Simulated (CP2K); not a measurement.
**CH4ClO2Si (SMILES CO[Si](O)Cl) at PM3**

Aim: the vertical ionisation energy of CH4ClO2Si at PM3, from 2 runs. 

Program for the calculation: CP2K 2026.2.

5 further runs of the same task are left out: 5 set aside as unsound or not needed.

## (1) The molecule

CH4ClO2Si has 9 atoms, charge 0, and is taken as a doublet. SMILES: `CO[Si](O)Cl`. The shape is that of a GFN2-xTB optimisation. This is one conformer, not always the lowest.

Bond lengths: C1–O2 1.396 Å, O2–Si3 1.631 Å, Si3–O4 1.612 Å, Si3–Cl5 2.046 Å, C1–H6 1.092 Å, C1–H7 1.090 Å, C1–H8 1.092 Å, O4–H9 0.961 Å. Some angles: C1–O2–Si3 129.1°, O2–Si3–O4 104.9°, O2–Si3–Cl5 108.7°, O4–Si3–Cl5 112.2°, O2–C1–H6 111.0°, O2–C1–H7 107.6°, O2–C1–H8 110.5°, Si3–O4–H9 120.9°, H6–C1–H7 109.5°, H6–C1–H8 109.0°.

## (2) A single-point energy at PM3

The input, mol.inp:

```
&GLOBAL
  PROJECT_NAME mol
  RUN_TYPE ENERGY
  PRINT_LEVEL MEDIUM
&END GLOBAL
&FORCE_EVAL
  METHOD QUICKSTEP
  &DFT
    CHARGE 0
    MULTIPLICITY 2
    UNRESTRICTED_KOHN_SHAM T
    &QS
      METHOD PM3
      EPS_DEFAULT 1.0E-10
      &SE
        &COULOMB
          CUTOFF [angstrom] 50
          RC_RANGE [angstrom] 0
        &END COULOMB
        &EXCHANGE
          CUTOFF [angstrom] 50
          RC_RANGE [angstrom] 0
        &END EXCHANGE
      &END SE
    &END QS
    # cluster boundary conditions
    &POISSON
      PERIODIC NONE
      POISSON_SOLVER ANALYTIC
    &END POISSON
    # SCF settings
    &SCF
      SCF_GUESS ATOMIC
      EPS_SCF 1.0E-07
      MAX_SCF 100
      ADDED_MOS 2
      &DIAGONALIZATION
        ALGORITHM STANDARD
      &END DIAGONALIZATION
      &MIXING
        METHOD DIRECT_P_MIXING
        ALPHA 0.4
      &END MIXING
    &END SCF
    # extra output
    &PRINT
      &MOMENTS
        PERIODIC F
        REFERENCE COM
        MAX_MOMENT 1
      &END MOMENTS
      &MO ON
        ENERGIES T
        OCCUPATION_NUMBERS T
        NDIGITS 6
        &EACH
          QS_SCF 0
        &END EACH
        ADD_LAST NUMERIC
      &END MO
      &HIRSHFELD OFF
      &END HIRSHFELD
    &END PRINT
  &END DFT
  &SUBSYS
    # box in angstrom
    &CELL
      ABC [angstrom] 14.5 16.4 16.3
      PERIODIC NONE
    &END CELL
    &COORD
      C      0.488090     1.025460     0.953150
      O     -0.205090    -0.094000     0.489320
      Si    -0.818280    -0.381760    -0.994000
      O     -1.259320    -1.931770    -0.966440
      Cl     0.634290    -0.014580    -2.387600
      H      1.256080     1.333530     0.240050
      H      0.957430     0.754160     1.899220
      H     -0.198850     1.858540     1.118320
      H     -0.854350    -2.549600    -0.352020
    &END COORD
    &TOPOLOGY
      &CENTER_COORDINATES
      &END CENTER_COORDINATES
    &END TOPOLOGY
  &END SUBSYS
&END FORCE_EVAL
```

Started as:

```console
$ OMP_NUM_THREADS=1 cp2k.psmp mol.inp > mol.out
```

What it wrote:

```text
CP2K| version string:                                       CP2K version 2026.2
[...]
 GLOBAL| Method name                                                        CP2K
[...]
 GLOBAL| Run type                                                         ENERGY
[...]
                             - Atoms:                                          9
[...]
                             - Spherical basis functions:                     24
[...]
 Number of electrons:                                                         16
[...]
     1 P_Mix/Diag. 0.40E+00    0.0     0.37225520       -36.4978947467 -3.65E+01
[...]
    21 DIIS/Diag.  0.47E-07    0.0     0.00000007       -42.6362890300 -5.04E-13
  *** SCF run converged in    21 steps ***
  Core-core repulsion energy [eV]:                           2086.45324146266512
  Core Hamiltonian energy [eV]:                             -1846.03717805551287
  Two-electron integral energy [eV]:                        -2801.21698084454692
  Electronic energy [eV]:                                   -3246.64566847778633
  Total energy [eV]:                                        -1160.19242701512098
  Atomic reference energy [eV]:                              1152.76149783456640
  Heat of formation [kcal/mol]:                              -171.36131138055802
[...]
 SE_DIPOLE| Moment [Debye]          0.53418672      -0.14850591      -2.42533456
 SE_DIPOLE| Derivative [a.u.]       0.00000000       0.00000000       0.00000000
 ENERGY| Total FORCE_EVAL ( QS ) energy [hartree]            -42.636289030026120
[...]
```

Run time: 1.1 s. Hardware: 1 thread of Intel Xeon 6975P-C (Granite Rapids), shared host; peak memory 0.18 GiB.

## (3) The singlet cation, same level

The input, calc.inp:

```
&FORCE_EVAL
   METHOD QS
   &DFT
      CHARGE 1
      MULTIPLICITY 1
      &QS
         METHOD PM3
         EPS_DEFAULT 1.0E-10
         &SE
            &COULOMB
               CUTOFF [angstrom] 50
               RC_RANGE [angstrom] 0
            &END COULOMB
            &EXCHANGE
               CUTOFF [angstrom] 50
               RC_RANGE [angstrom] 0
            &END EXCHANGE
         &END SE
      &END QS
      &POISSON
         PERIODIC NONE
         POISSON_SOLVER ANALYTIC
      &END POISSON
      &SCF
         SCF_GUESS ATOMIC
         EPS_SCF 1.0E-07
         MAX_SCF 80
         ADDED_MOS 8
         &DIAGONALIZATION
            ALGORITHM STANDARD
         &END DIAGONALIZATION
         &MIXING
            METHOD DIRECT_P_MIXING
            ALPHA 0.4
         &END MIXING
      &END SCF
      &PRINT
         &MOMENTS
            PERIODIC F
            REFERENCE COM
            MAX_MOMENT 1
         &END MOMENTS
         &MO ON
            ENERGIES T
            OCCUPATION_NUMBERS T
            NDIGITS 6
            &EACH
               QS_SCF 0
            &END EACH
            ADD_LAST NUMERIC
         &END MO
         &HIRSHFELD OFF
         &END HIRSHFELD
      &END PRINT
   &END DFT
   &SUBSYS
      &CELL
         ABC [angstrom] 14.5 16.4 16.3
         PERIODIC NONE
      &END CELL
      &COORD
         C      0.488090     1.025460     0.953150
         O     -0.205090    -0.094000     0.489320
         Si    -0.818280    -0.381760    -0.994000
         O     -1.259320    -1.931770    -0.966440
         Cl     0.634290    -0.014580    -2.387600
         H      1.256080     1.333530     0.240050
         H      0.957430     0.754160     1.899220
         H     -0.198850     1.858540     1.118320
         H     -0.854350    -2.549600    -0.352020
      &END COORD
      &TOPOLOGY
         &CENTER_COORDINATES
         &END CENTER_COORDINATES
      &END TOPOLOGY
   &END SUBSYS
&END FORCE_EVAL

&GLOBAL
   PROJECT calc
   RUN_TYPE ENERGY
   PRINT_LEVEL MEDIUM
&END GLOBAL
```

Started as:

```console
$ OMP_NUM_THREADS=1 cp2k.psmp -i calc.inp -o calc.out
```

What it wrote:

```text
CP2K| version string:                                       CP2K version 2026.2
[...]
 GLOBAL| Method name                                                        CP2K
[...]
 GLOBAL| Run type                                                         ENERGY
[...]
                             - Atoms:                                          9
[...]
                             - Spherical basis functions:                     24
[...]
 Number of electrons:                                                         30
[...]
     1 P_Mix/Diag. 0.40E+00    0.0     0.69150107       -35.9532030778 -3.60E+01
[...]
    24 DIIS/Diag.  0.22E-07    0.0     0.00000002       -42.3598422844 -1.56E-13
  *** SCF run converged in    24 steps ***
  Core-core repulsion energy [eV]:                           2086.45324146266512
  Core Hamiltonian energy [eV]:                             -1816.72877305864654
  Two-electron integral energy [eV]:                        -2844.78879381719571
  Electronic energy [eV]:                                   -3239.12316996724439
  Total energy [eV]:                                        -1152.66992850457927
  Atomic reference energy [eV]:                              1152.76149783456640
  Heat of formation [kcal/mol]:                                 2.11163908141013
[...]
 SE_DIPOLE| Moment [Debye]          3.17656455      -1.00272440      -1.40276457
 SE_DIPOLE| Derivative [a.u.]       0.00000000       0.00000000       0.00000000
 ENERGY| Total FORCE_EVAL ( QS ) energy [hartree]            -42.359842284421546
[...]
```

It took 1 s on 1 thread of Intel Xeon 6975P-C (Granite Rapids), shared host; peak memory 0.18 GiB.

## (4) Outcome

Level: PM3.

| quantity | value |
| --- | --- |
| doublet CH4ClO2Si: total energy | -42.63629 Eh |
| doublet CH4ClO2Si: dipole moment | 2.49 D |
| doublet CH4ClO2Si: HOMO energy (highest over α and β) | -7.66 eV |
| doublet CH4ClO2Si: LUMO energy (lowest over α and β) | -1.59 eV |
| doublet CH4ClO2Si: heat of formation | -171.4 kcal/mol |
| singlet cation: total energy | -42.35984 Eh |
| singlet cation: HOMO energy | -15.38 eV |
| singlet cation: LUMO energy | -7.38 eV |
| singlet cation: HOMO–LUMO gap | 7.99 eV |
| singlet cation: heat of formation | 2.1 kcal/mol |
| vertical ionisation energy (to the singlet cation) | 7.522 eV |

**Reading.** The vertical ionisation energy comes to 7.52 eV (173 kcal/mol). Only the singlet of the ionised species was computed; a triplet could lie lower.
